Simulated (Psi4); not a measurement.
# TPSSh/def2-SVP (core potential) run of ZrCl4 (zirconium tetrachloride)

What is the energy change on altering one bond length of ZrCl4 (zirconium tetrachloride) at TPSSh/def2-SVP (core potential)? 

The results are computed with Psi4 1.11.

12 further runs of the same task are left out: 11 that didn't finish, 1 set aside as unsound or not needed.

### 1 Starting point

The species is ZrCl4 (5 atoms), meant as a singlet with charge 0. SMILES: `Cl[Zr](Cl)(Cl)Cl`. Geometry: relaxed at PBE0-D4/def2-TZVP.

Bond lengths: Cl1–Zr2 2.316 Å, Zr2–Cl3 2.316 Å, Zr2–Cl4 2.316 Å, Zr2–Cl5 2.316 Å. Angles: Cl1–Zr2–Cl3 109.5°, Cl1–Zr2–Cl4 109.5°, Cl1–Zr2–Cl5 109.5°, Cl3–Zr2–Cl4 109.5°, Cl3–Zr2–Cl5 109.5°, Cl4–Zr2–Cl5 109.5°.

### 2 Energy and gradient at TPSSh/def2-SVP (core potential)

File input.json:

```json
{
 "schema_name": "qcschema_input",
 "schema_version": 1,
 "molecule": {
  "schema_name": "qcschema_molecule",
  "schema_version": 2,
  "symbols": ["Cl", "Zr", "Cl", "Cl", "Cl"],
  "geometry": [-0.20781318, -0.43614879, 4.34979049, 3.779e-05, 0.0, -3.779e-05, 2.92038275, -2.8331152, -1.61242771, -3.93393736, -0.81273341, -1.73714964, 1.2212922, 4.0820163, -1.00017535],
  "molecular_charge": 0,
  "molecular_multiplicity": 1,
  "fix_symmetry": "c1",
  "fix_com": true,
  "fix_orientation": true
 },
 "driver": "gradient",
 "model": {
  "method": "tpssh",
  "basis": "def2-SVP"
 },
 "keywords": {
  "puream": true,
  "e_convergence": 1e-09,
  "d_convergence": 1e-08,
  "scf_type": "pk",
  "dft_radial_points": 99,
  "dft_spherical_points": 590,
  "scf_properties": ["MAYER_INDICES", "WIBERG_LOWDIN_INDICES", "DIPOLE"]
 }
}
```

Command:

```
psi4 --qcschema input.json -n 1 --memory 2200MB
```

stdout:

```text
[...]
    !!!  WARNING: ECP capability is in beta. Please check occupations closely.  !!!
[...]
  Running in c1 symmetry.
[...]
  Nuclear repulsion =  429.068128173606567
[...]
  Multiplicity = 1
[...]
  Nalpha       = 40
  Nbeta        = 40
[...]
    Number of basis functions: 103
[...]
   @RKS iter   1: -1887.53919472782013   -4.80196e-01   4.73760e-03 ADIIS/DIIS
[...]
   @RKS iter  12: -1887.65871151785291   -1.36424e-12   1.41092e-09 DIIS
[...]
    Orbital Energies [Eh]
    ---------------------
    Doubly Occupied:
       1A   -101.374548     2A   -101.374508     3A   -101.374501
       4A   -101.374499     5A     -9.401890     6A     -9.401870
       7A     -9.401864     8A     -9.401862     9A     -7.152015
      10A     -7.151996    11A     -7.151992    12A     -7.151990
      13A     -7.149750    14A     -7.149750    15A     -7.149736
      16A     -7.149734    17A     -7.149730    18A     -7.149719
      19A     -7.149718    20A     -7.149715    21A     -2.171544
      22A     -1.316130    23A     -1.316129    24A     -1.316128
      25A     -0.812465    26A     -0.802293    27A     -0.802289
      28A     -0.802288    29A     -0.392836    30A     -0.386398
      31A     -0.386395    32A     -0.386393    33A     -0.370897
      34A     -0.370897    35A     -0.350887    36A     -0.350886
[...]
  @RKS Final Energy: -1887.65871151785291
   => Energetics <=
    Nuclear Repulsion Energy =            429.0681281736065671
    One-Electron Energy =               -3475.1451897708238903
    Two-Electron Energy =                1265.8848284394107395
    DFT Exchange-Correlation Energy =    -107.4664783600463522
    Empirical Dispersion Energy =           0.0000000000000000
    VV10 Nonlocal Energy =                  0.0000000000000000
    Total Energy =                      -1887.6587115178529075
[...]
 Multipole Moments:
 ------------------------------------------------------------------------------------
     Multipole            Electronic (a.u.)      Nuclear  (a.u.)        Total (a.u.)
 ------------------------------------------------------------------------------------
 L = 1.  Multiply by 2.5417464519 to convert [e a0] to [Debye]
 Dipole X            :          0.0007972           -0.0008315           -0.0000343
 Dipole Y            :         -0.0003258            0.0003213           -0.0000045
 Dipole Z            :         -0.0002846            0.0001890           -0.0000957
 Magnitude           :                                                    0.0001017
[...]
  -Total Gradient:
     Atom            X                  Y                   Z
    ------   -----------------  -----------------  -----------------
       1        0.000324187165     0.000616606384    -0.006755568787
       2       -0.000004461337    -0.000000512904    -0.000002381441
       3       -0.004520065378     0.004380538770     0.002485626232
       4        0.006104944724     0.001279741874     0.002662396974
       5       -0.001851521423    -0.006334851303     0.001583454471
[...]
```

The result, in JSON:

```text
{
 "driver": "gradient",
 "model": {
  "method": "tpssh",
  "basis": "def2-SVP"
 },
 "success": true,
 "return_result": [0.0003241871649217517, 0.0006166063836645017, -0.006755568787191024, -4.4613371947953775e-06, -5.129037001194351e-07, -2.3814413253461917e-06, -0.004520065378448596, 0.00438053877008357, 0.002485626231678646, 0.006104944723612754, 0.0012797418740215505, 0.0026623969741598197, -0.0018515214229209778, -0.006334851302803396, 0.0015834544710221846],
 "properties": {
  "calcinfo_nbasis": 103,
  "calcinfo_nmo": 103,
  "calcinfo_nalpha": 40,
  "calcinfo_nbeta": 40,
  "calcinfo_natom": 5,
  "nuclear_repulsion_energy": 429.06812817360657,
  "return_energy": -1887.658711517853,
  "return_gradient": [0.0003241871649217517, 0.0006166063836645017, -0.006755568787191024, -4.4613371947953775e-06, -5.129037001194351e-07, -2.3814413253461917e-06, -0.004520065378448596, 0.00438053877008357, 0.002485626231678646, 0.006104944723612754, 0.0012797418740215505, 0.0026623969741598197, -0.0018515214229209778, -0.006334851302803396, 0.0015834544710221846],
  "scf_one_electron_energy": -3475.145189770824,
  "scf_two_electron_energy": 1265.8848284394107,
  "scf_xc_energy": -107.46647836004635,
  "scf_dipole_moment": [-3.4337282460106255e-05, -4.451759579332526e-06, -9.566895514612206e-05],
  "scf_total_energy": -1887.658711517853,
  "scf_total_gradient": [0.0003241871649217517, 0.0006166063836645017, -0.006755568787191024, -4.4613371947953775e-06, -5.129037001194351e-07, -2.3814413253461917e-06, -0.004520065378448596, 0.00438053877008357, 0.002485626231678646, 0.006104944723612754, 0.0012797418740215505, 0.0026623969741598197, -0.0018515214229209778, -0.006334851302803396, 0.0015834544710221846],
  "scf_iterations": 12
 }
}
```

Wall time 60 s (1 thread of Intel Xeon Platinum 8259CL at 2.50GHz (Skylake/Cascade Lake), shared host); peak memory 1.1 GiB.

### 3 The distorted shape: the energy at TPSSh/def2-SVP (core potential)

File calc.inp:

```
memory 2200 MB

molecule geom {
  Cl
  Zr 1 2.315985
  Cl 2 2.316005 1 109.47151
  Cl 2 2.6634 1 109.4687 3 119.99965
  Cl 2 2.315995 1 109.47057 3 -120.00302
  symmetry c1
}

set {
  basis def2-SVP
  puream true
  e_convergence 1e-09
  d_convergence 1e-08
  scf_type pk
  dft_radial_points 99
  dft_spherical_points 590
}

e_tot, wfn = energy('tpssh', return_wfn=True)
oeprop(wfn, 'MULLIKEN_CHARGES', 'QUADRUPOLE', 'MAYER_INDICES', title='TPSSH')
```

Command:

```
psi4 -i calc.inp -o calc.out -n 1
```

calc.out, shortened:

```text
[...]
    !!!  WARNING: ECP capability is in beta. Please check occupations closely.  !!!
[...]
  Running in c1 symmetry.
[...]
  Nuclear repulsion =  414.386551349843160
[...]
  Multiplicity = 1
[...]
  Nalpha       = 40
  Nbeta        = 40
[...]
    Number of basis functions: 103
[...]
   @RKS iter   1: -1887.52275690525403   -5.26383e-01   4.59232e-03 DIIS/ADIIS
[...]
   @RKS iter  12: -1887.63885583656497   -2.95586e-12   8.38891e-09 DIIS
[...]
  @RKS Final Energy: -1887.63885583656497
   => Energetics <=
    Nuclear Repulsion Energy =            414.3865513498431596
    One-Electron Energy =               -3445.6568219929386032
    Two-Electron Energy =                1251.0326415300025928
    DFT Exchange-Correlation Energy =    -107.4012267234719786
    Empirical Dispersion Energy =           0.0000000000000000
    VV10 Nonlocal Energy =                  0.0000000000000000
    Total Energy =                      -1887.6388558365649715
[...]
 Multipole Moments:
 ------------------------------------------------------------------------------------
     Multipole            Electronic (a.u.)      Nuclear  (a.u.)        Total (a.u.)
 ------------------------------------------------------------------------------------
 L = 1.  Multiply by 2.5417464519 to convert [e a0] to [Debye]
 Dipole X            :         -3.1773813            2.5873306           -0.5900507
 Dipole Y            :         -1.8349257            1.4942699           -0.3406558
 Dipole Z            :         -1.2957585            1.0549216           -0.2408370
 Magnitude           :                                                    0.7226401
 L = 2.  Multiply by 1.3450342976 to convert [e a0^2] to [Debye ang]
 Quadrupole XX       :       -561.4548978          503.2266201          -58.2282777
 Quadrupole XY       :        -41.4344832           39.8648622           -1.5696211
[...]
  Mulliken Charges: (a.u.)
   Center  Symbol    Alpha    Beta     Spin     Total
       1    CL     8.59464  8.59464  0.00000 -0.18927
       2    ZR     5.55550  5.55550  0.00000  0.88899
       3    CL     8.59465  8.59465  0.00000 -0.18929
       4    CL     8.66057  8.66057  0.00000 -0.32114
       5    CL     8.59464  8.59464  0.00000 -0.18929
   Total alpha = 40.00000, Total beta = 40.00000, Total charge = -0.00000
  Mayer Bond Indices:
[...]
```

It took 46 s on 1 thread of Intel Xeon Platinum 8259CL at 2.50GHz (Skylake/Cascade Lake), shared host; peak memory 1.1 GiB.

### 4 What came out

Level: TPSSh/def2-SVP (core potential).

| quantity | value |
| --- | --- |
| first shape: total energy | -1887.65871 Eh |
| first shape: dipole moment | 0.00 D |
| first shape: HOMO energy | -9.04 eV |
| first shape: LUMO energy | -3.05 eV |
| first shape: HOMO–LUMO gap | 5.98 eV |
| first shape: largest force on an atom | 0.349 eV/Å |
| distorted shape: total energy | -1887.63886 Eh |
| distorted shape: dipole moment | 1.84 D |
| distorted shape: HOMO energy | -8.19 eV |
| distorted shape: LUMO energy | -3.56 eV |
| distorted shape: HOMO–LUMO gap | 4.64 eV |
| energy change with the Zr2–Cl4 bond stretched from 2.316 to 2.663 Å | 0.540 eV |

What this shows: With the Zr2–Cl4 bond stretched from 2.316 to 2.663 Å the energy rises by 0.54 eV (52.1 kJ/mol). The first shape isn't relaxed at this level, so the change isn't measured from a minimum. The largest force (first shape) is 0.35 eV/Å: the shape isn't a stationary point for this species at this level.
